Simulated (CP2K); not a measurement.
# A workflow on ScCl3 (SMILES [Cl][Sc]([Cl])[Cl]), part 3 of 4

CP2K 2026.2. The steps go on from the part before.

**6. Energy and gradient at GFN2-xTB (run 5)**

qs.inp reads:

```
&GLOBAL
  PROJECT_NAME qs
  RUN_TYPE ENERGY_FORCE
  PRINT_LEVEL MEDIUM
&END GLOBAL

&FORCE_EVAL
  METHOD Quickstep
  &DFT
    ! Quickstep
    &QS
      METHOD XTB
      EPS_DEFAULT 1.0E-10
      &XTB
        GFN_TYPE TBLITE
        &TBLITE
          METHOD GFN2
        &END TBLITE
        CHECK_ATOMIC_CHARGES F
      &END XTB
    &END QS
    ! isolated system
    &POISSON
      PERIODIC NONE
      POISSON_SOLVER ANALYTIC
    &END POISSON
    ! self-consistent field
    &SCF
      SCF_GUESS ATOMIC
      EPS_SCF 1.0E-06
      MAX_SCF 150
      ADDED_MOS 4
      &DIAGONALIZATION
        ALGORITHM STANDARD
      &END DIAGONALIZATION
      &MIXING
        METHOD DIRECT_P_MIXING
        ALPHA 0.4
      &END MIXING
      &SMEAR ON
        METHOD FERMI_DIRAC
        ELECTRONIC_TEMPERATURE [K] 300
      &END SMEAR
    &END SCF
    &PRINT
      &MOMENTS
        PERIODIC F
        REFERENCE COM
        MAX_MOMENT 1
      &END MOMENTS
      &MO ON
        ENERGIES T
        OCCUPATION_NUMBERS T
        NDIGITS 6
        &EACH
          QS_SCF 0
        &END EACH
        ADD_LAST NUMERIC
      &END MO
      &HIRSHFELD OFF
      &END HIRSHFELD
    &END PRINT
  &END DFT
  &SUBSYS
    &CELL
      ABC 18.2 21.3 19.6
      PERIODIC NONE
    &END CELL
    &COORD
      SCALED T
      Cl   0.52179956   0.58491739   0.59196342
      Sc   0.46313967   0.55014885   0.49819913
      Cl   0.56070154   0.37461218   0.40803658
      Cl   0.43929846   0.62538782   0.42069607
    &END COORD
  &END SUBSYS
  ! extra output
  &PRINT
    &FORCES ON
    &END FORCES
  &END PRINT
&END FORCE_EVAL
```

Started as:

```bash
$ OMP_NUM_THREADS=1 cp2k.psmp -i qs.inp -o qs.out
```

Output:

```text
CP2K| version string:                                       CP2K version 2026.2
 CP2K| Input file name                                                    qs.inp

 GLOBAL| Basis set file name                                           BASIS_SET
 GLOBAL| Potential file name                                           POTENTIAL
 GLOBAL| Coordinate file name                                      __STD_INPUT__
 GLOBAL| Method name                                                        CP2K
 GLOBAL| Project name                                                         qs
 GLOBAL| Run type                                                   ENERGY_FORCE
 GLOBAL| FFT library                                                       FFTW3
 GLOBAL| Diagonalization library                                       ScaLAPACK
 GLOBAL| Global print level                                               MEDIUM
 GLOBAL| Total number of message passing processes                             1
 GLOBAL| Number of threads for this process                                    1
 GLOBAL| CPU model name                          AMD EPYC 9R45 96-Core Processor

 CELL| Volume [angstrom^3]:                                          7598.136000
 CELL| Vector a [angstrom]:      18.200     0.000     0.000   |a| =    18.200000
 CELL| Vector b [angstrom]:       0.000    21.300     0.000   |b| =    21.300000
 CELL| Vector c [angstrom]:       0.000     0.000    19.600   |c| =    19.600000
 CELL| Angle (b,c), alpha [degree]:                                    90.000000
 CELL| Angle (a,c), beta  [degree]:                                    90.000000
 CELL| Angle (a,b), gamma [degree]:                                    90.000000
 CELL| Numerically orthorhombic:                                             YES
 CELL| Periodicity                                                          NONE

 GENERATE|  Preliminary Number of Bonds generated:                             0
 GENERATE|  Achieved consistency in connectivity generation.

                  #####   #####        #     #   #     #       #
                 #     # #     #      #    ##### #     #   # #####  ####
                 #     # #           #       #   ###   #       #   #    #
                 #     #  #####     #        #   #  #  #   #   #   ######
                 #   # #       #   #         #   #   # #   #   #   #
                 #    #  #     #  #          #   #  #  # # #   #    #   #
                  #### #  #####  #           #   ###   ##  #   #     ###

                                   GFN2-xTB
                                 Version 0.0

 xTB| Parameter file                                             xTB1_parameters
 xTB| Basis expansion STO-NG                                                   6
 xTB| Basis expansion STO-NG for Hydrogen                                      4
 xTB| Repulsive pair potential accuracy                               0.1000E-09
 xTB| Repulsive enhancement factor                                      0.000000
 xTB| Halogen interaction potential                                            T
 xTB| Halogen interaction potential cutoff radius                         20.000
 xTB| Nonbonded interactions                                                   F
 xTB| vdW potential type:                                              DFTD3(BJ)
 xTB| D3 Dispersion: Parameter                                         dftd3.dat
 xTB| Huckel constants ks kp kd                        1.850     2.250     2.000
 xTB| Huckel constants ksp k2sh                                  2.080     2.850
 xTB| Mataga-Nishimoto exponent                                            2.000
 xTB| Repulsion potential exponent                                         1.500
 xTB| Coordination number scaling kcn(s) kcn(p) kc     0.006    -0.003    -0.005
 xTB| Electronegativity scaling                                           -0.007
 xTB| Halogen potential scaling kxr kx2                          1.300     0.440
 xTB| SCC mixer:                                                       AUTO
 xTB| tblite accuracy:                                                 1.000E+00
 xTB| tblite SCC mixer damping:                                            0.400
 xTB| tblite SCC mixer iterations:                                           250
 xTB| tblite SCC mixer memory:                                               250
 xTB| tblite SCC mixer solver:                                         GVD
 xTB| tblite SCC mixer omega0:                                         1.000E-02
 xTB| tblite SCC mixer min weight:                                     1.000E+00
 xTB| tblite SCC mixer max weight:                                     1.000E+05
 xTB| tblite SCC mixer weight factor:                                  1.000E-02

 ATOMIC KIND INFORMATION

  1. Atomic kind: Cl                                    Number of atoms:       3

     Orbital Basis Set                                                 Cl_STO-4G

       Number of orbital shell sets:                                           3
       Number of orbital shells:                                               3
       Number of primitive Cartesian functions:                               11
       Number of Cartesian basis functions:                                   10
       Number of spherical basis functions:                                    9
       Norm type:                                                              3

     AE Potential information for                                       Chlorine
       Gaussian exponent of the core charge distribution:               2.040608
       Electronic configuration (s p d ...):                       2   5   0   0

[... 85 lines left out ...]
  Step     Update method      Time    Convergence         Total energy    Change
[... 103 lines left out ...]
   103 TBLite/Diag 0.40E+00    0.0     0.58315310       -14.3551250738  2.72E-01
   104 TBLite/Diag 0.40E+00    0.0     0.05332203       -14.3026753849  5.24E-02
   105 TBLite/Diag 0.40E+00    0.0     1.13736275        -8.8319190917  5.47E+00
   106 TBLite/Diag 0.40E+00    0.0     1.74456054       -14.6112639831 -5.78E+00
   107 TBLite/Diag 0.40E+00    0.0     0.33673848       -14.6158113763 -4.55E-03
   108 TBLite/Diag 0.40E+00    0.0     0.20769579       -14.4173629662  1.98E-01
   109 TBLite/Diag 0.40E+00    0.0     0.96943727       -10.9738059047  3.44E+00
   110 TBLite/Diag 0.40E+00    0.0     1.43860242       -14.6548487596 -3.68E+00
   111 TBLite/Diag 0.40E+00    0.0     0.29522369       -14.5932161574  6.16E-02
   112 TBLite/Diag 0.40E+00    0.0     0.38584492       -14.0706709229  5.23E-01
   113 TBLite/Diag 0.40E+00    0.0     0.96721652        -9.2667976053  4.80E+00
   114 TBLite/Diag 0.40E+00    0.0     1.70235215       -14.6182537306 -5.35E+00
   115 TBLite/Diag 0.40E+00    0.0     0.33714207       -14.6090789394  9.17E-03
   116 TBLite/Diag 0.40E+00    0.0     0.17531556       -14.4463078416  1.63E-01
   117 TBLite/Diag 0.40E+00    0.0     0.63587110       -12.8461169167  1.60E+00
   118 TBLite/Diag 0.40E+00    0.0     0.41859693       -14.1247502639 -1.28E+00
   119 TBLite/Diag 0.40E+00    0.0     1.11865807        -6.9830092712  7.14E+00
   120 TBLite/Diag 0.40E+00    0.0     1.85838948       -14.5926031055 -7.61E+00
   121 TBLite/Diag 0.40E+00    0.0     0.11582844       -14.6306894481 -3.81E-02
   122 TBLite/Diag 0.40E+00    0.0     0.07355495       -14.6505821205 -1.99E-02
   123 TBLite/Diag 0.40E+00    0.0     0.01107534       -14.6529386847 -2.36E-03
   124 TBLite/Diag 0.40E+00    0.0     0.00396362       -14.6520078460  9.31E-04
   125 TBLite/Diag 0.40E+00    0.0     0.00395807       -14.6509789035  1.03E-03
   126 TBLite/Diag 0.40E+00    0.0     0.00395798       -14.6509457691  3.31E-05
   127 TBLite/Diag 0.40E+00    0.0     0.00423787       -14.6525047969 -1.56E-03
   128 TBLite/Diag 0.40E+00    0.0     0.00401541       -14.6534735422 -9.69E-04
   129 TBLite/Diag 0.40E+00    0.0     0.00446937       -14.6535318195 -5.83E-05
   130 TBLite/Diag 0.40E+00    0.0     0.00869853       -14.6522679080  1.26E-03
   131 TBLite/Diag 0.40E+00    0.0     0.01227191       -14.6494298677  2.84E-03
   132 TBLite/Diag 0.40E+00    0.0     0.01199110       -14.6461206207  3.31E-03
   133 TBLite/Diag 0.40E+00    0.0     0.00735909       -14.6439785250  2.14E-03
   134 TBLite/Diag 0.40E+00    0.0     0.00476793       -14.6437307271  2.48E-04
   135 TBLite/Diag 0.40E+00    0.0     0.00473391       -14.6455231004 -1.79E-03
   136 TBLite/Diag 0.40E+00    0.0     0.00794542       -14.6484495447 -2.93E-03
   137 TBLite/Diag 0.40E+00    0.0     0.00630021       -14.6506891285 -2.24E-03
   138 TBLite/Diag 0.40E+00    0.0     0.00453265       -14.6518164454 -1.13E-03
   139 TBLite/Diag 0.40E+00    0.0     0.00450149       -14.6522347183 -4.18E-04
   140 TBLite/Diag 0.40E+00    0.0     0.00444188       -14.6517736429  4.61E-04
   141 TBLite/Diag 0.40E+00    0.0     0.00669447       -14.6494879876  2.29E-03
   142 TBLite/Diag 0.40E+00    0.0     0.00620265       -14.6471993719  2.29E-03
   143 TBLite/Diag 0.40E+00    0.0     0.00490521       -14.6451331709  2.07E-03
   144 TBLite/Diag 0.40E+00    0.0     0.00457111       -14.6431026161  2.03E-03
   145 TBLite/Diag 0.40E+00    0.0     0.00446845       -14.6414997494  1.60E-03
   146 TBLite/Diag 0.40E+00    0.0     0.00436687       -14.6407171511  7.83E-04
   147 TBLite/Diag 0.40E+00    0.0     0.00432840       -14.6412299449 -5.13E-04
   148 TBLite/Diag 0.40E+00    0.0     0.00783146       -14.6434790332 -2.25E-03
   149 TBLite/Diag 0.40E+00    0.0     0.01366993       -14.6474875243 -4.01E-03
   150 TBLite/Diag 0.40E+00    0.0     0.01743042       -14.6526247793 -5.14E-03

  Leaving inner SCF loop after reaching   150 steps.

  Core Hamiltonian energy:                                    -14.81314860020219
  Repulsive potential energy:                                   0.01548770408193
  Electrostatic energy:                                         0.14806484310357
  Self-consistent dispersion energy:                           -0.00271623888007
  Non-self consistent dispersion energy:                        0.00000562786559
  Correction for halogen bonding:                               0.00000000000000
  Electronic entropic energy:                                  -0.00031811530367
  Fermi energy:                                                -0.38365032599249

  Total energy:                                               -14.65262477933484
  Total energy (extrapolated to T->0):                        -14.65246572168301

 *******************************************************************************
 *   ___                                                                       *
 *  /   \                                                                      *
 * [ABORT]                                                                     *
 *  \___/     SCF run NOT converged. To continue the calculation regardless,   *
 *    |             please set the keyword IGNORE_CONVERGENCE_FAILURE.         *
 *  O/|                                                                        *
 * /| |                                                                        *
 * / \                                                            qs_scf.F:702 *
 *******************************************************************************

 ===== Routine Calling Stack =====

            4 scf_env_do_scf
            3 qs_energies
            2 qs_forces
            1 CP2K
```

Run time: 1 s. Hardware: 1 thread of AMD EPYC 9R45 (Zen 5), shared host; peak memory 0.18 GiB.

The run stopped without converging.

(Part 3 of 4 ends here.)
